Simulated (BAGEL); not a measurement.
**HF/cc-pVDZ (density fitting with qzvpp-jkfit) run of SiH2BrClO (SMILES O[SiH](Cl)Br)**

Aim: the energy change on altering one bond length of SiH2BrClO at HF/cc-pVDZ (density fitting with qzvpp-jkfit), from 2 runs. 

Program for the calculation: BAGEL 1.2.2.

33 further runs of the same task are left out: 3 that didn't finish, 30 set aside as unsound or not needed.

### 1 Starting point

SiH2BrClO: 6 atoms, total charge 0, spin state singlet. SMILES: `O[SiH](Cl)Br`. The shape is that of a PBE0-D4/def2-TZVP optimisation. This is one conformer, not always the lowest.

Bond lengths: O1–Si2 1.622 Å, Si2–Cl3 2.042 Å, Si2–Br4 2.209 Å, O1–H5 0.959 Å, Si2–H6 1.468 Å. Angles: O1–Si2–Cl3 111.3°, O1–Si2–Br4 111.1°, Cl3–Si2–Br4 107.7°, O1–Si2–H6 107.3°, Cl3–Si2–H6 109.7°, Br4–Si2–H6 109.8°, Si2–O1–H5 119.2°.

### 2 The energy at HF/cc-pVDZ (density fitting with qzvpp-jkfit)

input.json reads:

```json
{ "bagel": [

{
  "title": "molecule",
  "basis": "cc-pvdz.json",
  "df_basis": "qzvpp-jkfit",
  "angstrom": "true",
  "geometry": [
    { "atom": "O", "xyz": [       0.744800,       1.104600,      -0.213800 ] },
    { "atom": "Si", "xyz": [       0.036200,      -0.276800,       0.254900 ] },
    { "atom": "Cl", "xyz": [       0.318200,      -1.760100,      -1.119300 ] },
    { "atom": "Br", "xyz": [      -2.141300,      -0.005500,       0.511700 ] },
    { "atom": "H", "xyz": [       0.440300,       1.539800,      -1.012700 ] },
    { "atom": "H", "xyz": [       0.643900,      -0.666000,       1.533000 ] }
  ]
},

{
  "title": "hf"
},

{
  "title": "print",
  "file": "orbitals.molden",
  "orbitals": "true"
}

]}
```

The basis set cc-pVDZ is read from a file made from the Basis Set Exchange's data (not shown).

On the command line:

```
$ BAGEL_NUM_THREADS=1 BAGEL input.json > input.out
```

What it wrote:

```text
* using 1 threads per process

  ===============================================================
  ===============================================================

  *** Geometry ***

  { "atom" : "O", "xyz" : [      1.407468,      2.087391,     -0.404023 ] },
  { "atom" : "Si", "xyz" : [      0.068408,     -0.523076,      0.481691 ] },
  { "atom" : "Cl", "xyz" : [      0.601311,     -3.326107,     -2.115170 ] },
  { "atom" : "Br", "xyz" : [     -4.046471,     -0.010393,      0.966973 ] },
  { "atom" : "H", "xyz" : [      0.832046,      2.909800,     -1.913726 ] },
  { "atom" : "H", "xyz" : [      1.216795,     -1.258558,      2.896950 ] },

  Number of auxiliary basis functions:      635

  Since a DF basis is specified, we compute 2- and 3-index integrals:
    o Being stored without compression. Storage requirement is 0.038 GB

  Number of basis functions:       87
  Number of electrons      :       76

    * METHOD: MOLECULE                             0.47

  *** RHF ***

  === Nuclear Repulsion ===
   409.7043590337

      * DIIS with orbital gradients will be used.

  === RHF iteration (cc-pvdz.json) ===
      0      -3396.82721850          0.01295080           0.17
      1      -3396.93286631          0.00928984           0.16
      2      -3396.99654532          0.00092566           0.16
      3      -3396.99761676          0.00018803           0.15
      4      -3396.99768081          0.00005804           0.18
      5      -3396.99768562          0.00001509           0.16
      6      -3396.99768601          0.00000604           0.16
      7      -3396.99768605          0.00000135           0.16
      8      -3396.99768605          0.00000050           0.15
      9      -3396.99768605          0.00000013           0.16
     10      -3396.99768605          0.00000004           0.16
     11      -3396.99768605          0.00000001           0.16
     12      -3396.99768605          0.00000000           0.16
    * SCF iteration converged.

    * Permanent dipole moment:
           (   -0.120029,    -0.384436,     0.179272) a.u.

    * METHOD: HF                                   2.49

    * METHOD: PRINT                                0.02

  ===============================================================
```

Run time: 3.3 s. Hardware: 1 thread of Arm Neoverse V1, shared host; peak memory 0.17 GiB.

### 3 The distorted shape

hf.json reads:

```json
{ "bagel" : [

{
  "title" : "molecule",
  "basis" : "cc-pvdz.json",
  "df_basis" : "qzvpp-jkfit",
  "angstrom" : true,
  "geometry" : [
    { "atom" : "O", "xyz" : [    0.897040,    0.887014,    0.185624 ] },
    { "atom" : "Si", "xyz" : [    0.188440,   -0.494386,    0.654324 ] },
    { "atom" : "Cl", "xyz" : [    0.470440,   -1.977686,   -0.719876 ] },
    { "atom" : "Br", "xyz" : [   -1.989060,   -0.223086,    0.911124 ] },
    { "atom" : "H", "xyz" : [    0.440300,    1.539800,   -1.012700 ] },
    { "atom" : "H", "xyz" : [    0.796140,   -0.883586,    1.932424 ] }
  ]
},
{
  "title" : "hf"
},
{
  "title" : "print",
  "file" : "orbitals.molden",
  "orbitals" : true
}

]}
```

The basis set cc-pVDZ is read from a file made from the Basis Set Exchange's data (not shown).

On the command line:

```
$ BAGEL_NUM_THREADS=1 BAGEL hf.json > hf.out
```

What it wrote:

```text
* using 1 threads per process

  ===============================================================
  ===============================================================

  *** Geometry ***

  { "atom" : "O", "xyz" : [      1.695160,      1.676214,      0.350779 ] },
  { "atom" : "Si", "xyz" : [      0.356100,     -0.934254,      1.236493 ] },
  { "atom" : "Cl", "xyz" : [      0.889003,     -3.737285,     -1.360368 ] },
  { "atom" : "Br", "xyz" : [     -3.758779,     -0.421571,      1.721775 ] },
  { "atom" : "H", "xyz" : [      0.832046,      2.909800,     -1.913726 ] },
  { "atom" : "H", "xyz" : [      1.504487,     -1.669736,      3.651752 ] },

  Number of auxiliary basis functions:      635

  Since a DF basis is specified, we compute 2- and 3-index integrals:
    o Being stored without compression. Storage requirement is 0.038 GB

  Number of basis functions:       87
  Number of electrons      :       76

    * METHOD: MOLECULE                             0.45

  *** RHF ***

  === Nuclear Repulsion ===
   407.2582830933

      * DIIS with orbital gradients will be used.

  === RHF iteration (cc-pvdz.json) ===
      0      -3396.67783582          0.01416128           0.17
      1      -3396.76303727          0.01258240           0.16
      2      -3396.88944634          0.00116402           0.16
      3      -3396.89156905          0.00036443           0.16
      4      -3396.89181836          0.00014149           0.17
      5      -3396.89185134          0.00004676           0.16
      6      -3396.89185530          0.00001714           0.17
      7      -3396.89185591          0.00000624           0.16
      8      -3396.89185600          0.00000307           0.17
      9      -3396.89185602          0.00000165           0.16
     10      -3396.89185603          0.00000035           0.16
     11      -3396.89185603          0.00000014           0.16
     12      -3396.89185603          0.00000005           0.16
     13      -3396.89185603          0.00000002           0.16
     14      -3396.89185603          0.00000001           0.16
    * SCF iteration converged.

    * Permanent dipole moment:
           (   -0.077197,    -0.566826,     0.420017) a.u.

    * METHOD: HF                                   2.76

    * METHOD: PRINT                                0.02

  ===============================================================
```

It took 3.6 s on 1 thread of Arm Neoverse V1, shared host; peak memory 0.17 GiB.

### 4 Outcome

At HF/cc-pVDZ (density fitting with qzvpp-jkfit):

```
                                                         quantity           value
                                        first shape: total energy  -3396.99769 Eh
                                       first shape: dipole moment          1.12 D
                                         first shape: HOMO energy       -11.68 eV
                                         first shape: LUMO energy         4.13 eV
                                       first shape: HOMO–LUMO gap        15.81 eV
                                    distorted shape: total energy  -3396.89186 Eh
                                   distorted shape: dipole moment          1.80 D
                                     distorted shape: HOMO energy       -11.56 eV
                                     distorted shape: LUMO energy         1.12 eV
                                   distorted shape: HOMO–LUMO gap        12.69 eV
energy change with the O1–H5 bond stretched from 0.959 to 1.439 Å        2.880 eV
```

With the O1–H5 bond stretched from 0.959 to 1.439 Å the energy rises by 2.88 eV (278 kJ/mol). The first shape isn't relaxed at this level, so the change isn't measured from a minimum.
